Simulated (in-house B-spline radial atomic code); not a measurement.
# Cn³⁺: binding energies from hole states

Wanted: ΔSCF binding energies of Cn³⁺.

The numbers are computed with in-house B-spline radial atomic code version 1 (Dirac-Hartree-Fock, average of configuration, Fermi nucleus, basis-set limit), except any that are marked as measured or tabulated.

### 1 The system

- element: copernicium (Z = 112)
- charge: +3
- electrons: 109
- configuration: [Rn] 5f14 6d7 7s2
- Hamiltonian: Dirac-Coulomb
- nucleus: Fermi, rms radius 6.072 fm

The outer shells:

[Rn] 5f14 6d7 7s2
```
[Rn] core
5f [↑↓][↑↓][↑↓][↑↓][↑↓][↑↓][↑↓]
6d [↑↓][↑↓][↑ ][↑ ][↑ ]
7s [↑↓]
```

The boxes draw the filling by Hund's rule, which heavy ions in jj coupling don't follow; these runs average over all states of the configuration.

The configuration is taken from the isoelectronic series, and need not be the lowest at this charge.

The run's settings:

```ini
Z = 112
electrons = 109.0
configuration = [Rn] 5f14 6d7 7s2
hamiltonian = dirac
method = hf
spin_polarised = False
nucleus = fermi
rms_radius = 6.071585889341805
mass_number = 285
atomic_mass = 285.177227
speed_of_light = 137.035999084
```

The reference is known from an earlier run: -47325.646872 hartree in all. Up to eight levels, counted from the top:

```
orbital  occupation  energy (eV)  <r> (bohr)
  6s1/2           2      -192.86      0.9360
  6p1/2           2      -149.62      0.9976
  5f5/2           6      -129.24      0.7004
  5f7/2           8      -122.68      0.7166
  6p3/2           4      -102.14       1.218
  6d3/2         2.8      -50.887       1.509
  6d5/2         4.2      -47.236       1.598
  7s1/2           2      -42.647       2.139
```

### 2 The 4f5/2 hole

In configurations, a minus sign after the shell means j = l − 1/2 and a plus sign j = l + 1/2; the count of electrons follows.

The settings differ from step 1 so:

```diff
@@ -1,4 +1,4 @@
 Z = 112
-electrons = 109.0
-configuration = [Rn] 5f14 6d7 7s2
+electrons = 108.0
+configuration = 1s2 2s2 2p6 3s2 3p6 3d10 4s2 4p6 4d10 4f-5 4f+8 5s2 5p6 5d10 5f14 6s2 6p6 6d7 7s2
 hamiltonian = dirac
```

Main fields of the result record, rounded:

```text
{
  "status": "converged",
  "iterations": 10,
  "energy [hartree]": {"total": -47286.1885895, "kinetic": 67422.9319113, "nuclear": -130615.34047, "coulomb": 16574.3484613, "exact_exchange": -668.128492387},
  "breit [hartree]": {"gaunt": 88.67885, "retardation": -8.974211, "frequency_dependence": -2.553341},
  "qed [hartree]": {"uehling": -30.98544, "wichmann_kroll": 1.957824},
  "recoil [hartree]": 0.04392212,
  "orbitals [hartree, bohr; first row names the columns]": [
    ["name", "occ", "eps", "<r>"],
    ["1s1/2", 2.0, -7074.4521, 0.009823],
    ["2s1/2", 2.0, -1448.6, 0.040268],
    ["2p1/2", 2.0, -1409.4185, 0.031273],
    ["2p3/2", 4.0, -1010.842, 0.044632],
    ["3s1/2", 2.0, -394.62422, 0.10672],
    ["3p1/2", 2.0, -375.75411, 0.098714],
    ["3p3/2", 4.0, -278.79441, 0.12242],
    ["3d3/2", 4.0, -249.60287, 0.10444],
    ["3d5/2", 6.0, -233.23016, 0.11093],
    ["4s1/2", 2.0, -116.88097, 0.22878],
    ["4p1/2", 2.0, -107.61296, 0.22434],
    ["4p3/2", 4.0, -79.663214, 0.26647],
    ["4d3/2", 4.0, -65.252969, 0.25795],
    ["4d5/2", 6.0, -60.848964, 0.26914],
    ["4f5/2", 5.0, -42.186006, 0.24978],
    ["4f7/2", 8.0, -40.921815, 0.25327],
    ["5s1/2", 2.0, -32.776131, 0.45376],
    ["5p1/2", 2.0, -28.578167, 0.46131],
    ["5p3/2", 4.0, -20.549509, 0.54236],
    ["5d3/2", 4.0, -14.348859, 0.57313],
    ["5d5/2", 6.0, -13.185814, 0.59732],
    ["5f5/2", 6.0, -5.7013239, 0.6815],
    ["5f7/2", 8.0, -5.4666149, 0.69696],
    ["6s1/2", 2.0, -7.8706399, 0.92248],
    ["6p1/2", 2.0, -6.2488019, 0.98011],
    ["6p3/2", 4.0, -4.4218666, 1.1885],
    ["6d3/2", 2.8, -2.4548661, 1.4383],
    ["6d5/2", 4.2, -2.3024772, 1.5163],
    ["7s1/2", 2.0, -2.0268262, 2.0304]
  ],
  "sum_r [bohr^k]": {"-1": 1167.099, "1": 52.77509, "2": 53.4338},
  "energy_minus_base [hartree]": 39.4582821
}
```

It took 1.6 s on 1 thread, shared host.

energy_minus_base is the energy less that of the reference run.

### 3 The 4f7/2 hole

The run's settings:

```ini
Z = 112
electrons = 108.0
configuration = 1s2 2s2 2p6 3s2 3p6 3d10 4s2 4p6 4d10 4f-6 4f+7 5s2 5p6 5d10 5f14 6s2 6p6 6d7 7s2
hamiltonian = dirac
method = hf
spin_polarised = False
nucleus = fermi
rms_radius = 6.071585889341805
mass_number = 285
atomic_mass = 285.177227
speed_of_light = 137.035999084
```

Main fields:

```text
{
  "status": "converged",
  "iterations": 10,
  "energy [hartree]": {"total": -47287.4845545, "kinetic": 67426.5858057, "nuclear": -130622.583772, "coulomb": 16576.7285558, "exact_exchange": -668.215143896},
  "breit [hartree]": {"gaunt": 88.70676, "retardation": -8.974244, "frequency_dependence": -2.552546},
  "qed [hartree]": {"uehling": -30.98523, "wichmann_kroll": 1.957811},
  "recoil [hartree]": 0.0439181,
  "orbitals [hartree, bohr; first row names the columns]": [
    ["name", "occ", "eps", "<r>"],
    ["1s1/2", 2.0, -7074.3854, 0.009823],
    ["2s1/2", 2.0, -1448.5302, 0.040268],
    ["2p1/2", 2.0, -1409.3509, 0.031274],
    ["2p3/2", 4.0, -1010.7698, 0.044632],
    ["3s1/2", 2.0, -394.56557, 0.10673],
    ["3p1/2", 2.0, -375.74645, 0.098729],
    ["3p3/2", 4.0, -278.7023, 0.12242],
    ["3d3/2", 4.0, -249.66136, 0.10449],
    ["3d5/2", 6.0, -233.08802, 0.1109],
    ["4s1/2", 2.0, -116.85854, 0.2288],
    ["4p1/2", 2.0, -107.69217, 0.22435],
    ["4p3/2", 4.0, -79.606791, 0.26652],
    ["4d3/2", 4.0, -65.407652, 0.25788],
    ["4d5/2", 6.0, -60.724733, 0.26927],
    ["4f5/2", 6.0, -42.234695, 0.24812],
    ["4f7/2", 7.0, -40.851748, 0.25508],
    ["5s1/2", 2.0, -32.773191, 0.4538],
    ["5p1/2", 2.0, -28.590696, 0.46126],
    ["5p3/2", 4.0, -20.543494, 0.54246],
    ["5d3/2", 4.0, -14.36198, 0.57295],
    ["5d5/2", 6.0, -13.17582, 0.59755],
    ["5f5/2", 6.0, -5.721177, 0.68189],
    ["5f7/2", 8.0, -5.4521732, 0.69645],
    ["6s1/2", 2.0, -7.8706677, 0.92251],
    ["6p1/2", 2.0, -6.2504885, 0.97999],
    ["6p3/2", 4.0, -4.4212847, 1.1886],
    ["6d3/2", 2.8, -2.4562255, 1.4378],
    ["6d5/2", 4.2, -2.301588, 1.5168],
    ["7s1/2", 2.0, -2.0268522, 2.0304]
  ],
  "sum_r [bohr^k]": {"-1": 1167.164, "1": 52.77521, "2": 53.43943},
  "energy_minus_base [hartree]": 38.1623172
}
```

Run time: 1.7 s. Hardware: 1 thread, shared host.

### 4 The 5s hole

The run's settings:

```ini
Z = 112
electrons = 108.0
configuration = 1s2 2s2 2p6 3s2 3p6 3d10 4s2 4p6 4d10 4f14 5s1 5p6 5d10 5f14 6s2 6p6 6d7 7s2
hamiltonian = dirac
method = hf
spin_polarised = False
nucleus = fermi
rms_radius = 6.071585889341805
mass_number = 285
atomic_mass = 285.177227
speed_of_light = 137.035999084
```

Main fields:

```text
{
  "status": "converged",
  "iterations": 10,
  "energy [hartree]": {"total": -47294.5593368, "kinetic": 67393.2672763, "nuclear": -130642.590707, "coulomb": 16623.9974232, "exact_exchange": -669.233329588},
  "breit [hartree]": {"gaunt": 88.61819, "retardation": -8.961983, "frequency_dependence": -2.553254},
  "qed [hartree]": {"uehling": -30.93648, "wichmann_kroll": 1.955023},
  "recoil [hartree]": 0.04388419,
  "orbitals [hartree, bohr; first row names the columns]": [
    ["name", "occ", "eps", "<r>"],
    ["1s1/2", 2.0, -7073.8376, 0.0098229],
    ["2s1/2", 2.0, -1447.7251, 0.040266],
    ["2p1/2", 2.0, -1408.6263, 0.031271],
    ["2p3/2", 4.0, -1009.9628, 0.044627],
    ["3s1/2", 2.0, -393.56868, 0.10674],
    ["3p1/2", 2.0, -374.7721, 0.098725],
    ["3p3/2", 4.0, -277.7668, 0.12244],
    ["3d3/2", 4.0, -248.6769, 0.10449],
    ["3d5/2", 6.0, -232.18518, 0.11095],
    ["4s1/2", 2.0, -116.11598, 0.22939],
    ["4p1/2", 2.0, -106.95445, 0.22476],
    ["4p3/2", 4.0, -79.063983, 0.26704],
    ["4d3/2", 4.0, -64.790659, 0.25868],
    ["4d5/2", 6.0, -60.258554, 0.27005],
    ["4f5/2", 6.0, -41.544365, 0.24944],
    ["4f7/2", 8.0, -40.227976, 0.25472],
    ["5s1/2", 1.0, -32.663779, 0.45711],
    ["5p1/2", 2.0, -28.261028, 0.46326],
    ["5p3/2", 4.0, -20.332094, 0.54534],
    ["5d3/2", 4.0, -14.249362, 0.57601],
    ["5d5/2", 6.0, -13.0888, 0.60051],
    ["5f5/2", 6.0, -5.671503, 0.6868],
    ["5f7/2", 8.0, -5.4201515, 0.70201],
    ["6s1/2", 2.0, -7.8400616, 0.92382],
    ["6p1/2", 2.0, -6.2396694, 0.98198],
    ["6p3/2", 4.0, -4.4100508, 1.1912],
    ["6d3/2", 2.8, -2.4518498, 1.441],
    ["6d5/2", 4.2, -2.2983785, 1.5198],
    ["7s1/2", 2.0, -2.0224938, 2.0345]
  ],
  "sum_r [bohr^k]": {"-1": 1167.341, "1": 52.764, "2": 53.61793},
  "energy_minus_base [hartree]": 31.0875348
}
```

It took 1.7 s on 1 thread, shared host.

### 5 The 5p1/2 hole

The run's settings:

```ini
Z = 112
electrons = 108.0
configuration = 1s2 2s2 2p6 3s2 3p6 3d10 4s2 4p6 4d10 4f14 5s2 5p-1 5p+4 5d10 5f14 6s2 6p6 6d7 7s2
hamiltonian = dirac
method = hf
spin_polarised = False
nucleus = fermi
rms_radius = 6.071585889341805
mass_number = 285
atomic_mass = 285.177227
speed_of_light = 137.035999084
```

Main fields:

```text
{
  "status": "converged",
  "iterations": 10,
  "energy [hartree]": {"total": -47298.7261962, "kinetic": 67399.402983, "nuclear": -130653.161083, "coulomb": 16624.5617368, "exact_exchange": -669.529832852},
  "breit [hartree]": {"gaunt": 88.57102, "retardation": -8.960628, "frequency_dependence": -2.557105},
  "qed [hartree]": {"uehling": -30.96844, "wichmann_kroll": 1.956567},
  "recoil [hartree]": 0.04403596,
  "orbitals [hartree, bohr; first row names the columns]": [
    ["name", "occ", "eps", "<r>"],
    ["1s1/2", 2.0, -7073.9303, 0.0098228],
    ["2s1/2", 2.0, -1447.768, 0.040265],
    ["2p1/2", 2.0, -1408.6089, 0.031271],
    ["2p3/2", 4.0, -1009.979, 0.044627],
    ["3s1/2", 2.0, -393.59364, 0.10673],
    ["3p1/2", 2.0, -374.73129, 0.098735],
    ["3p3/2", 4.0, -277.76524, 0.12244],
    ["3d3/2", 4.0, -248.66078, 0.10449],
    ["3d5/2", 6.0, -232.17967, 0.11094],
    ["4s1/2", 2.0, -116.15342, 0.22917],
    ["4p1/2", 2.0, -106.88769, 0.225],
    ["4p3/2", 4.0, -79.068532, 0.26712],
    ["4d3/2", 4.0, -64.757846, 0.2586],
    ["4d5/2", 6.0, -60.254593, 0.2701],
    ["4f5/2", 6.0, -41.519456, 0.2494],
    ["4f7/2", 8.0, -40.217919, 0.25476],
    ["5s1/2", 2.0, -32.434284, 0.45549],
    ["5p1/2", 1.0, -28.471438, 0.46487],
    ["5p3/2", 4.0, -20.419183, 0.54464],
    ["5d3/2", 4.0, -14.15367, 0.5772],
    ["5d5/2", 6.0, -13.11254, 0.60012],
    ["5f5/2", 6.0, -5.642145, 0.68815],
    ["5f7/2", 8.0, -5.4274964, 0.70164],
    ["6s1/2", 2.0, -7.8572016, 0.92435],
    ["6p1/2", 2.0, -6.2201665, 0.98194],
    ["6p3/2", 4.0, -4.4163806, 1.1904],
    ["6d3/2", 2.8, -2.4455904, 1.4431],
    ["6d5/2", 4.2, -2.2997693, 1.5191],
    ["7s1/2", 2.0, -2.0250866, 2.0326]
  ],
  "sum_r [bohr^k]": {"-1": 1167.436, "1": 52.75808, "2": 53.60137},
  "energy_minus_base [hartree]": 26.9206754
}
```

Run time: 1.7 s. Hardware: 1 thread, shared host.

### 6 The 5p3/2 hole

The run's settings:

```ini
Z = 112
electrons = 108.0
configuration = 1s2 2s2 2p6 3s2 3p6 3d10 4s2 4p6 4d10 4f14 5s2 5p-2 5p+3 5d10 5f14 6s2 6p6 6d7 7s2
hamiltonian = dirac
method = hf
spin_polarised = False
nucleus = fermi
rms_radius = 6.071585889341805
mass_number = 285
atomic_mass = 285.177227
speed_of_light = 137.035999084
```

Main fields:

```text
{
  "status": "converged",
  "iterations": 10,
  "energy [hartree]": {"total": -47306.5383779, "kinetic": 67435.6342704, "nuclear": -130709.346317, "coulomb": 16637.0129675, "exact_exchange": -669.839298321},
  "breit [hartree]": {"gaunt": 88.64858, "retardation": -8.96178, "frequency_dependence": -2.541013},
  "qed [hartree]": {"uehling": -30.98251, "wichmann_kroll": 1.95761},
  "recoil [hartree]": 0.04390072,
  "orbitals [hartree, bohr; first row names the columns]": [
    ["name", "occ", "eps", "<r>"],
    ["1s1/2", 2.0, -7073.5601, 0.0098229],
    ["2s1/2", 2.0, -1447.5317, 0.040266],
    ["2p1/2", 2.0, -1408.4059, 0.031271],
    ["2p3/2", 4.0, -1009.7418, 0.044628],
    ["3s1/2", 2.0, -393.39674, 0.10673],
    ["3p1/2", 2.0, -374.57793, 0.098726],
    ["3p3/2", 4.0, -277.56326, 0.12246],
    ["3d3/2", 4.0, -248.48097, 0.1045],
    ["3d5/2", 6.0, -231.98598, 0.11095],
    ["4s1/2", 2.0, -115.97982, 0.22924],
    ["4p1/2", 2.0, -106.78755, 0.2248],
    ["4p3/2", 4.0, -78.890559, 0.26752],
    ["4d3/2", 4.0, -64.628719, 0.25882],
    ["4d5/2", 6.0, -60.093032, 0.27021],
    ["4f5/2", 6.0, -41.376053, 0.2496],
    ["4f7/2", 8.0, -40.056691, 0.25488],
    ["5s1/2", 2.0, -32.392396, 0.45536],
    ["5p1/2", 2.0, -28.304648, 0.46337],
    ["5p3/2", 3.0, -20.384165, 0.54747],
    ["5d3/2", 4.0, -14.211337, 0.5767],
    ["5d5/2", 6.0, -12.988447, 0.60182],
    ["5f5/2", 6.0, -5.6416478, 0.68885],
    ["5f7/2", 8.0, -5.3711867, 0.7049],
    ["6s1/2", 2.0, -7.8432319, 0.92579],
    ["6p1/2", 2.0, -6.2368492, 0.98293],
    ["6p3/2", 4.0, -4.4061402, 1.1903],
    ["6d3/2", 2.8, -2.4517418, 1.4416],
    ["6d5/2", 4.2, -2.2954519, 1.5215],
    ["7s1/2", 2.0, -2.0236918, 2.0339]
  ],
  "sum_r [bohr^k]": {"-1": 1167.938, "1": 52.74007, "2": 53.63463},
  "energy_minus_base [hartree]": 19.1084938
}
```

It took 1.6 s on 1 thread, shared host.

### 7 The 5d3/2 hole

The run's settings:

```ini
Z = 112
electrons = 108.0
configuration = 1s2 2s2 2p6 3s2 3p6 3d10 4s2 4p6 4d10 4f14 5s2 5p6 5d-3 5d+6 5f14 6s2 6p6 6d7 7s2
hamiltonian = dirac
method = hf
spin_polarised = False
nucleus = fermi
rms_radius = 6.071585889341805
mass_number = 285
atomic_mass = 285.177227
speed_of_light = 137.035999084
```

Main fields:

```text
{
  "status": "converged",
  "iterations": 10,
  "energy [hartree]": {"total": -47312.6699737, "kinetic": 67442.5085772, "nuclear": -130725.140851, "coulomb": 16640.3702527, "exact_exchange": -670.407952721},
  "breit [hartree]": {"gaunt": 88.67533, "retardation": -8.969211, "frequency_dependence": -2.551519},
  "qed [hartree]": {"uehling": -30.98232, "wichmann_kroll": 1.957625},
  "recoil [hartree]": 0.04392955,
  "orbitals [hartree, bohr; first row names the columns]": [
    ["name", "occ", "eps", "<r>"],
    ["1s1/2", 2.0, -7073.4407, 0.009823],
    ["2s1/2", 2.0, -1447.483, 0.040266],
    ["2p1/2", 2.0, -1408.3231, 0.031271],
    ["2p3/2", 4.0, -1009.711, 0.044628],
    ["3s1/2", 2.0, -393.36665, 0.10673],
    ["3p1/2", 2.0, -374.53324, 0.098726],
    ["3p3/2", 4.0, -277.53985, 0.12245],
    ["3d3/2", 4.0, -248.42532, 0.1045],
    ["3d5/2", 6.0, -231.95653, 0.11095],
    ["4s1/2", 2.0, -115.95533, 0.22922],
    ["4p1/2", 2.0, -106.7281, 0.22483],
    ["4p3/2", 4.0, -78.879494, 0.26725],
    ["4d3/2", 4.0, -64.554759, 0.25914],
    ["4d5/2", 6.0, -60.064069, 0.27024],
    ["4f5/2", 6.0, -41.322147, 0.24959],
    ["4f7/2", 8.0, -40.021232, 0.25492],
    ["5s1/2", 2.0, -32.455294, 0.45571],
    ["5p1/2", 2.0, -28.188503, 0.46321],
    ["5p3/2", 4.0, -20.358762, 0.54526],
    ["5d3/2", 3.0, -14.185692, 0.56929],
    ["5d5/2", 6.0, -13.055723, 0.60138],
    ["5f5/2", 6.0, -5.5512227, 0.69171],
    ["5f7/2", 8.0, -5.3877959, 0.70455],
    ["6s1/2", 2.0, -7.8452521, 0.92566],
    ["6p1/2", 2.0, -6.218066, 0.98454],
    ["6p3/2", 4.0, -4.4133233, 1.1916],
    ["6d3/2", 2.8, -2.4562283, 1.4527],
    ["6d5/2", 4.2, -2.2978047, 1.5207],
    ["7s1/2", 2.0, -2.0238105, 2.0339]
  ],
  "sum_r [bohr^k]": {"-1": 1168.079, "1": 52.72858, "2": 53.62876},
  "energy_minus_base [hartree]": 12.976898
}
```

Run time: 1.7 s. Hardware: 1 thread, shared host.

### 8 The 5d5/2 hole

The run's settings:

```ini
Z = 112
electrons = 108.0
configuration = 1s2 2s2 2p6 3s2 3p6 3d10 4s2 4p6 4d10 4f14 5s2 5p6 5d-4 5d+5 5f14 6s2 6p6 6d7 7s2
hamiltonian = dirac
method = hf
spin_polarised = False
nucleus = fermi
rms_radius = 6.071585889341805
mass_number = 285
atomic_mass = 285.177227
speed_of_light = 137.035999084
```

Main fields:

```text
{
  "status": "converged",
  "iterations": 10,
  "energy [hartree]": {"total": -47313.7932435, "kinetic": 67445.9430579, "nuclear": -130732.447549, "coulomb": 16643.21356, "exact_exchange": -670.502312023},
  "breit [hartree]": {"gaunt": 88.68986, "retardation": -8.969294, "frequency_dependence": -2.550604},
  "qed [hartree]": {"uehling": -30.9821, "wichmann_kroll": 1.957613},
  "recoil [hartree]": 0.04392425,
  "orbitals [hartree, bohr; first row names the columns]": [
    ["name", "occ", "eps", "<r>"],
    ["1s1/2", 2.0, -7073.3738, 0.009823],
    ["2s1/2", 2.0, -1447.4261, 0.040266],
    ["2p1/2", 2.0, -1408.2788, 0.031272],
    ["2p3/2", 4.0, -1009.644, 0.044628],
    ["3s1/2", 2.0, -393.32565, 0.10673],
    ["3p1/2", 2.0, -374.49824, 0.098727],
    ["3p3/2", 4.0, -277.49668, 0.12245],
    ["3d3/2", 4.0, -248.4066, 0.10449],
    ["3d5/2", 6.0, -231.90277, 0.11096],
    ["4s1/2", 2.0, -115.91951, 0.22922],
    ["4p1/2", 2.0, -106.71509, 0.2248],
    ["4p3/2", 4.0, -78.839517, 0.26727],
    ["4d3/2", 4.0, -64.556778, 0.25884],
    ["4d5/2", 6.0, -60.008309, 0.27056],
    ["4f5/2", 6.0, -41.30191, 0.24964],
    ["4f7/2", 8.0, -39.978726, 0.25493],
    ["5s1/2", 2.0, -32.437777, 0.45577],
    ["5p1/2", 2.0, -28.287438, 0.46369],
    ["5p3/2", 4.0, -20.279573, 0.54538],
    ["5d3/2", 4.0, -14.198571, 0.57709],
    ["5d5/2", 5.0, -13.031822, 0.59912],
    ["5f5/2", 6.0, -5.6226155, 0.69],
    ["5f7/2", 8.0, -5.3185334, 0.70689],
    ["6s1/2", 2.0, -7.8403756, 0.92604],
    ["6p1/2", 2.0, -6.2324132, 0.98353],
    ["6p3/2", 4.0, -4.4082431, 1.1926],
    ["6d3/2", 2.8, -2.4511041, 1.4424],
    ["6d5/2", 4.2, -2.2930607, 1.526],
    ["7s1/2", 2.0, -2.0235976, 2.0342]
  ],
  "sum_r [bohr^k]": {"-1": 1168.145, "1": 52.72396, "2": 53.64089},
  "energy_minus_base [hartree]": 11.8536282
}
```

Run time: 1.6 s. Hardware: 1 thread, shared host.

### 9 Results

| hole | ΔSCF (eV) | −ε of the parent (eV) | −ε less ΔSCF (eV) |
| --- | --- | --- | --- |
| 4f5/2 | 1073.71 | 1095.35 | 21.64 |
| 4f7/2 | 1038.45 | 1059.61 | 21.16 |
| 5s | 845.93 | 856.58 | 10.65 |
| 5p1/2 | 732.55 | 743.02 | 10.47 |
| 5p3/2 | 519.97 | 528.39 | 8.42 |
| 5d3/2 | 353.12 | 361.07 | 7.95 |
| 5d5/2 | 322.55 | 329.95 | 7.40 |

Koopmans' values overshoot, as they freeze the orbitals; relaxation lowers the cost by 21.6 eV for 4f5/2 and 7.40 eV for 5d5/2. The spin-orbit splitting of the 4f hole is 35.27 eV. Two partly filled shells share a symmetry and can mix in the average, which may lower the energy, in these hole states: 5d3/2; 5d5/2. Values are for the free ion, measured from the vacuum level.
